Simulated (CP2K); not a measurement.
**CH2Se (methaneselone): GFN2-xTB**

Aim: the energy difference between two shapes of CH2Se (methaneselone) at GFN2-xTB, from 2 runs. 

The results are computed with CP2K 2026.2.

## (1) The structure to begin with

CH2Se: 4 atoms, total charge 0, spin state singlet. As SMILES, `C=[Se]`. Geometry: a GFN2-xTB relaxation, a rough one for these elements and not checked as a minimum.

Bond lengths: C1–Se2 1.738 Å, C1–H3 1.081 Å, C1–H4 1.081 Å. Angles: Se2–C1–H3 122.0°, Se2–C1–H4 122.0°, H3–C1–H4 116.0°.

## (2) Energy and gradient at GFN2-xTB

Input file molecule.inp:

```
&GLOBAL
  PROJECT_NAME molecule
  RUN_TYPE ENERGY_FORCE
  PRINT_LEVEL MEDIUM
&END GLOBAL
&FORCE_EVAL
  METHOD QS
  &DFT
    &QS
      METHOD XTB
      EPS_DEFAULT 1.0E-10
      &XTB
        GFN_TYPE TBLITE
        &TBLITE
          METHOD GFN2
        &END TBLITE
        CHECK_ATOMIC_CHARGES F
      &END XTB
    &END QS
    &POISSON
      PERIODIC NONE
      POISSON_SOLVER ANALYTIC
    &END POISSON
    &SCF
      SCF_GUESS ATOMIC
      EPS_SCF 1.0E-06
      MAX_SCF 150
      ADDED_MOS 4
      &DIAGONALIZATION
        ALGORITHM STANDARD
      &END DIAGONALIZATION
      &MIXING
        METHOD DIRECT_P_MIXING
        ALPHA 0.4
      &END MIXING
      &SMEAR ON
        METHOD FERMI_DIRAC
        ELECTRONIC_TEMPERATURE [K] 300
      &END SMEAR
    &END SCF
    &PRINT
      &MOMENTS
        PERIODIC F
        REFERENCE COM
        MAX_MOMENT 1
      &END MOMENTS
      &MO ON
        ENERGIES T
        OCCUPATION_NUMBERS T
        NDIGITS 6
        &EACH
          QS_SCF 0
        &END EACH
        ADD_LAST NUMERIC
      &END MO
      &HIRSHFELD OFF
      &END HIRSHFELD
    &END PRINT
  &END DFT
  &SUBSYS
    &CELL
      ABC 18 17.7 17.3
      PERIODIC NONE
    &END CELL
    &COORD
      C     -0.128780    -0.027400    -0.068080
      Se     1.382610     0.293160     0.728340
      H     -0.586540    -1.006840    -0.055410
      H     -0.667290     0.741080    -0.604840
    &END COORD
    &TOPOLOGY
      &CENTER_COORDINATES
      &END CENTER_COORDINATES
    &END TOPOLOGY
  &END SUBSYS
  &PRINT
    &FORCES ON
    &END FORCES
  &END PRINT
&END FORCE_EVAL
```

Command:

```
$ OMP_NUM_THREADS=1 cp2k.psmp -i molecule.inp > molecule.out 2>&1
```

Output:

```text
CP2K| version string:                                       CP2K version 2026.2
[...]
 GLOBAL| Method name                                                        CP2K
[...]
 GLOBAL| Run type                                                   ENERGY_FORCE
[...]
                             - Atoms:                                          4
[...]
                             - Spherical basis functions:                     15
[...]
 Number of electrons:                                                         12
[...]
  *** SCF run converged in    12 steps ***
[...]
  Fermi energy:                                                -0.34843332447732
[...]
 TB_DIPOLE| Moment [Debye]         -1.14073969      -0.24177660      -0.60084178
 TB_DIPOLE| Derivative [a.u.]       0.00000000       0.00000000       0.00000000
[...]
 ENERGY| Total FORCE_EVAL ( QS ) energy [hartree]             -6.282935004191451
 FORCES| Atomic forces [hartree/bohr]
 FORCES|   Atom     x               y               z               |f|
 FORCES|      1  4.65464689E-06 -4.48006500E-05  6.46353420E-05   7.87812885E-05
 FORCES|      2  1.16098869E-04  8.80689404E-06  5.35364742E-05   1.28150938E-04
 FORCES|      3 -2.41849307E-05 -8.95893125E-05 -6.93506903E-06   9.30550965E-05
 FORCES|      4 -9.65685856E-05  1.25583068E-04 -1.11236747E-04   1.93572242E-04
 FORCES| Sum     2.08302342E-17 -1.12350450E-16  3.57651192E-17
 FORCES| Total atomic force                                       1.19731642E-16
[...]
```

It took 0.45 s on 1 thread of Arm Neoverse N1, shared host; peak memory 0.14 GiB.

## (3) The distorted shape at the same level

Input file gas.inp:

```
&GLOBAL
    PROJECT_NAME gas
    RUN_TYPE ENERGY_FORCE
    PRINT_LEVEL MEDIUM
&END GLOBAL

&FORCE_EVAL
    METHOD QUICKSTEP
    &DFT
        &QS
            METHOD XTB
            EPS_DEFAULT 1.0E-10
            &XTB
                GFN_TYPE TBLITE
                &TBLITE
                    METHOD GFN2
                &END TBLITE
                CHECK_ATOMIC_CHARGES F
            &END XTB
        &END QS
        &POISSON
            PERIODIC NONE
            POISSON_SOLVER ANALYTIC
        &END POISSON
        &SCF
            SCF_GUESS ATOMIC
            EPS_SCF 1.0E-06
            MAX_SCF 150
            ADDED_MOS 4
            &DIAGONALIZATION
                ALGORITHM STANDARD
            &END DIAGONALIZATION
            &MIXING
                METHOD DIRECT_P_MIXING
                ALPHA 0.4
            &END MIXING
            &SMEAR ON
                METHOD FERMI_DIRAC
                ELECTRONIC_TEMPERATURE [K] 300
            &END SMEAR
        &END SCF
        &PRINT
            &MOMENTS
                PERIODIC F
                REFERENCE COM
                MAX_MOMENT 1
            &END MOMENTS
            &MO ON
                ENERGIES T
                OCCUPATION_NUMBERS T
                NDIGITS 6
                &EACH
                    QS_SCF 0
                &END EACH
                ADD_LAST NUMERIC
            &END MO
            &HIRSHFELD OFF
            &END HIRSHFELD
        &END PRINT
    &END DFT
    &SUBSYS
        &CELL
            ABC 18 17.7 17.4
            PERIODIC NONE
        &END CELL
        &COORD
            C     -0.144739    -0.050594    -0.122018
            Se     1.379635     0.330459     0.749442
            H     -0.568081    -1.005429    -0.100410
            H     -0.659672     0.738849    -0.638336
        &END COORD
        &TOPOLOGY
            &CENTER_COORDINATES
            &END CENTER_COORDINATES
        &END TOPOLOGY
    &END SUBSYS
    &PRINT
        &FORCES ON
        &END FORCES
    &END PRINT
&END FORCE_EVAL
```

Command:

```
$ OMP_NUM_THREADS=1 cp2k.psmp -i gas.inp -o gas.out
```

Output:

```text
CP2K| version string:                                       CP2K version 2026.2
[...]
 GLOBAL| Method name                                                        CP2K
[...]
 GLOBAL| Run type                                                   ENERGY_FORCE
[...]
                             - Atoms:                                          4
[...]
                             - Spherical basis functions:                     15
[...]
 Number of electrons:                                                         12
[...]
  *** SCF run converged in    13 steps ***
[...]
  Fermi energy:                                                -0.35157456664113
[...]
 TB_DIPOLE| Moment [Debye]         -1.21551702      -0.29641026      -0.67525058
 TB_DIPOLE| Derivative [a.u.]       0.00000000       0.00000000       0.00000000
[...]
 ENERGY| Total FORCE_EVAL ( QS ) energy [hartree]             -6.280259725925378
 FORCES| Atomic forces [hartree/bohr]
 FORCES|   Atom     x               y               z               |f|
 FORCES|      1  3.61304010E-02  2.82828559E-02  1.74055383E-02   4.90742150E-02
 FORCES|      2 -2.50621653E-02 -7.67017974E-03 -1.46028934E-02   3.00031379E-02
 FORCES|      3 -8.75783117E-03 -2.11111007E-02 -2.17416978E-04   2.28566282E-02
 FORCES|      4 -2.31040454E-03  4.98424550E-04 -2.58522786E-03   3.50282733E-03
 FORCES| Sum    -1.38777878E-17 -1.24574830E-16 -9.97465999E-18
 FORCES| Total atomic force                                       1.25741700E-16
[...]
```

It took 0.45 s on 1 thread of Arm Neoverse N1, shared host; peak memory 0.14 GiB.

## (4) Summary of results

Level: GFN2-xTB.

| quantity | value |
| --- | --- |
| first shape: total energy | -6.28294 Eh |
| first shape: dipole moment (from atomic charges alone) | 1.31 D |
| first shape: HOMO energy | -10.07 eV |
| first shape: LUMO energy | -8.89 eV |
| first shape: HOMO–LUMO gap | 1.19 eV |
| first shape: largest force on an atom | 0.010 eV/Å |
| distorted shape: total energy | -6.28026 Eh |
| distorted shape: dipole moment (from atomic charges alone) | 1.42 D |
| distorted shape: HOMO energy | -10.09 eV |
| distorted shape: LUMO energy | -9.05 eV |
| distorted shape: HOMO–LUMO gap | 1.04 eV |
| distorted shape: largest force on an atom | 2.523 eV/Å |
| energy change with the atoms displaced | 0.073 eV |

What this shows: With the atoms displaced the energy rises by 0.07 eV (1.7 kcal/mol). The dipole (first shape) comes from point charges on the atoms alone, without atomic dipoles, so it is partial. The dipole (distorted shape) comes from point charges on the atoms alone, without atomic dipoles, so it is partial.
